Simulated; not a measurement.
# interstitial B in Ru: molecular dynamics, part 2 of 4

The plan is to see whether the interstitial stays in its void or moves on. The start is relaxed first. Runs: 300 steps of 1 fs under a Nosé-Hoover thermostat at 1500 K; 200 steps of 10 fs at constant energy, with velocities drawn for 2100 K. The host cell (hcp) has 12 atoms; the extra atom is the last.

DFT PBE+D3(BJ), plane waves, PAW, scalar-relativistic, no spin polarisation. Earlier steps stand in the parts before.

## 7. Positions and forces

Positions (Å) and forces (eV/Å):

```xyz
13
Lattice="5.400 0.000 0.000 -4.050 7.015 0.000 0.000 0.000 4.277" Properties=species:S:1:pos:R:3:forces:R:3 pbc="T T T" time_fs=38.0 T=305 dE=1.8840
Ru    0.069    0.074   -0.037   -0.249   -1.504    0.590
Ru   -0.021    1.479    2.102   -0.441   -1.657    1.524
Ru   -1.594    2.395   -0.150    2.348   -0.391    2.322
Ru   -1.408    4.031    2.263   -1.765   -1.002   -1.640
Ru   -2.781    4.807    0.082    0.515   -0.857    0.113
Ru   -2.631    6.277    2.130   -0.506   -0.103    0.057
Ru    2.924   -0.088   -0.035   -2.644    1.671    0.794
Ru    2.697    1.415    2.186   -0.120    0.681   -1.738
Ru    1.381    2.357    0.009   -0.020   -1.792   -0.139
Ru    1.354    3.770    2.297    1.343    2.083   -1.537
Ru   -0.019    4.742   -0.128    0.983   -0.278    2.899
Ru    0.051    6.119    2.162    1.141    2.170   -1.810
B    -0.119    3.096    1.110   -0.584    0.979   -1.436
13
Lattice="5.400 0.000 0.000 -4.050 7.015 0.000 0.000 0.000 4.277" Properties=species:S:1:pos:R:3:forces:R:3 pbc="T T T" time_fs=75.0 T=801 dE=1.3497
Ru    0.092    0.011   -0.036   -0.618   -0.121    0.273
Ru   -0.083    1.419    2.137    0.419   -0.739    1.673
Ru   -1.548    2.417   -0.049    0.764   -0.721   -0.438
Ru   -1.550    4.022    2.163    1.832   -0.350    1.005
Ru   -2.807    4.776    0.117    1.508   -0.494   -1.455
Ru   -2.631    6.300    2.136    0.112   -0.572    0.220
Ru    2.858    0.008   -0.004   -0.757   -0.727   -0.536
Ru    2.694    1.424    2.080    0.234    1.233    0.758
Ru    1.336    2.213    0.050    0.696    0.726   -1.529
Ru    1.376    3.809    2.214    0.155    0.915    1.074
Ru    0.068    4.771    0.027   -1.386   -1.106   -1.280
Ru    0.213    6.211    2.037   -2.201   -0.019    1.684
B    -0.094    3.039    1.186   -0.758    1.975   -1.449
13
Lattice="5.400 0.000 0.000 -4.050 7.015 0.000 0.000 0.000 4.277" Properties=species:S:1:pos:R:3:forces:R:3 pbc="T T T" time_fs=112.0 T=1271 dE=0.9892
Ru    0.052   -0.090    0.007   -0.037    0.558    0.450
Ru   -0.090    1.428    2.285    0.813    0.552   -1.348
Ru   -1.421    2.314    0.005   -0.889   -0.151   -1.109
Ru   -1.531    3.957    2.170    2.315   -0.632    0.108
Ru   -2.665    4.685   -0.004   -0.096    0.913    0.504
Ru   -2.632    6.261    2.167   -0.254   -0.237   -0.606
Ru    2.674    0.040   -0.009    1.318   -1.298    0.266
Ru    2.707    1.569    2.035   -0.351   -0.829    1.259
Ru    1.339    2.153   -0.058    1.011    2.354   -0.283
Ru    1.411    3.962    2.196   -0.148   -0.282    0.316
Ru    0.030    4.782    0.019   -1.038   -0.900   -0.838
Ru    0.131    6.322    2.066   -2.379   -1.362    0.968
B     0.028    3.037    1.123   -0.264    1.315    0.313
13
Lattice="5.400 0.000 0.000 -4.050 7.015 0.000 0.000 0.000 4.277" Properties=species:S:1:pos:R:3:forces:R:3 pbc="T T T" time_fs=150.0 T=937 dE=1.8566
Ru   -0.016   -0.131    0.096   -0.388    0.411   -0.485
Ru    0.002    1.509    2.266    0.055   -1.329   -1.777
Ru   -1.359    2.180   -0.041   -1.188    0.453    0.362
Ru   -1.289    3.826    2.215   -1.922    0.282   -0.997
Ru   -2.528    4.678   -0.068   -2.610    0.125    2.070
Ru   -2.668    6.200    2.135   -0.915    1.120    0.060
Ru    2.600   -0.045    0.019    0.213    2.014    0.841
Ru    2.686    1.626    2.123    0.005   -1.864   -1.063
Ru    1.448    2.379   -0.167    1.177   -0.500    1.716
Ru    1.457    4.115    2.222   -0.810   -1.466   -2.018
Ru   -0.105    4.739   -0.116    2.368    1.555    1.545
Ru   -0.227    6.296    2.213    3.168   -0.006   -1.928
B     0.065    3.136    0.960    0.847   -0.793    1.675
13
Lattice="5.400 0.000 0.000 -4.050 7.015 0.000 0.000 0.000 4.277" Properties=species:S:1:pos:R:3:forces:R:3 pbc="T T T" time_fs=188.0 T=896 dE=2.1313
Ru   -0.124   -0.113    0.121    0.706    0.434   -1.792
Ru    0.091    1.382    2.099   -0.939    2.000    1.566
Ru   -1.363    2.146   -0.038    1.477    0.631   -0.277
Ru   -1.262    3.739    2.166   -1.759    1.600    0.872
Ru   -2.636    4.721    0.097    1.122    1.115   -1.506
Ru   -2.796    6.258    2.118    1.234   -0.404    1.339
Ru    2.559    0.064    0.107   -0.379   -0.652   -1.840
Ru    2.667    1.474    2.125    0.649    1.089    0.332
Ru    1.675    2.567   -0.106   -2.455   -2.795   -0.672
Ru    1.459    4.129    2.092   -0.447   -1.917    1.964
Ru   -0.013    4.767   -0.060   -0.622    0.644   -0.293
Ru   -0.265    6.242    2.175    1.860   -0.169   -0.274
B     0.146    3.108    0.959   -0.448   -1.576    0.581
13
Lattice="5.400 0.000 0.000 -4.050 7.015 0.000 0.000 0.000 4.277" Properties=species:S:1:pos:R:3:forces:R:3 pbc="T T T" time_fs=225.0 T=1353 dE=1.7050
Ru   -0.150   -0.042   -0.048    1.293   -0.100    0.783
Ru    0.073    1.378    2.142   -0.269    1.038    0.343
Ru   -1.286    2.190   -0.083   -0.529    1.332    0.752
Ru   -1.444    3.847    2.185    0.862    0.622    0.379
Ru   -2.679    4.856    0.130   -0.062   -1.423   -0.841
Ru   -2.799    6.266    2.237    1.247   -1.274   -0.851
Ru    2.504    0.115    0.012    1.666   -1.963   -0.070
Ru    2.729    1.416    2.132    0.230    1.414   -0.487
Ru    1.646    2.465   -0.088   -1.977   -0.717    0.311
Ru    1.408    3.923    2.139    2.520    1.542    2.409
Ru    0.047    4.785    0.029   -1.598   -0.670   -1.528
Ru   -0.054    6.181    2.090   -1.132    1.071    0.960
B     0.128    3.078    1.139   -2.251   -0.871   -2.159
13
Lattice="5.400 0.000 0.000 -4.050 7.015 0.000 0.000 0.000 4.277" Properties=species:S:1:pos:R:3:forces:R:3 pbc="T T T" time_fs=262.0 T=1524 dE=1.8399
Ru   -0.019    0.015   -0.134    0.199   -0.755    2.386
Ru    0.020    1.527    2.216    0.222   -2.620   -1.502
Ru   -1.355    2.320   -0.122   -0.523    0.881    1.967
Ru   -1.537    4.042    2.256    2.227   -2.276   -1.270
Ru   -2.723    4.835    0.050   -0.791   -1.909    1.227
Ru   -2.668    6.151    2.250   -1.581    2.355   -2.217
Ru    2.645   -0.039   -0.104    1.317    1.006    1.566
Ru    2.806    1.527    2.079   -1.116   -0.529   -0.493
Ru    1.365    2.227   -0.019    1.056    0.246    1.067
Ru    1.455    3.769    2.347    0.766    2.645   -0.629
Ru   -0.049    4.769   -0.046    0.788   -0.121    0.742
Ru    0.065    6.225    2.091   -0.694    0.624   -0.312
B     0.035    3.201    1.266   -1.872    0.454   -2.532
13
Lattice="5.400 0.000 0.000 -4.050 7.015 0.000 0.000 0.000 4.277" Properties=species:S:1:pos:R:3:forces:R:3 pbc="T T T" time_fs=300.0 T=1137 dE=2.7432
Ru    0.129   -0.050    0.038   -1.633   -0.800   -1.352
Ru   -0.015    1.513    2.142   -0.882   -1.290    2.965
Ru   -1.582    2.472   -0.034    1.079   -1.975   -0.990
Ru   -1.410    4.030    2.214   -0.551   -0.123   -0.413
Ru   -2.843    4.605    0.094    1.415    1.948    0.734
Ru   -2.669    6.267    2.029    0.717   -0.218    1.491
Ru    2.936   -0.083   -0.044   -2.545    2.497    0.023
Ru    2.755    1.578    1.984   -0.442   -1.668    2.521
Ru    1.209    2.059    0.126    3.742    2.518   -4.015
Ru    1.459    3.839    2.382   -1.075    0.168   -2.261
Ru   -0.065    4.807   -0.118    0.899   -1.298    1.259
Ru    0.108    6.335    2.069   -0.344   -1.797    0.243
B    -0.023    3.138    1.099   -0.379    2.036   -0.206
```

Reading of run 1. Against a set 1500 K the second half averages 1221 K, going from 937 to 1137 K over that half. The conserved energy strays from its start by at most 0.16 meV/atom, 0.1 % of the mean kinetic energy, so a step of 1 fs is short enough over this time. The interstitial B13 strays up to 0.24 Å from where this run began and ends 0.04 Å from it (the host's drift taken out), so it has kept its site.

(Part 2 of 4 ends here.)

Cost: 3 timed runs behind this (inputs of 13 atoms; 1 unconverged or failed) lasted 21 s to 11 min of wall time each, on 2 threads of Intel Xeon Platinum 8488C (Sapphire Rapids). Among them: PBE-D3(BJ) relaxation, 21 s; PBE-D3(BJ) dynamics run, 11 min. Launch command: `dft run input.yaml --threads 2 --pin off --max-ram 5120MiB --backend cpu --events-out ev --progress --plain --runs-dir out`. This isn't a like-for-like benchmark. The machines were shared, and the program was a development build.
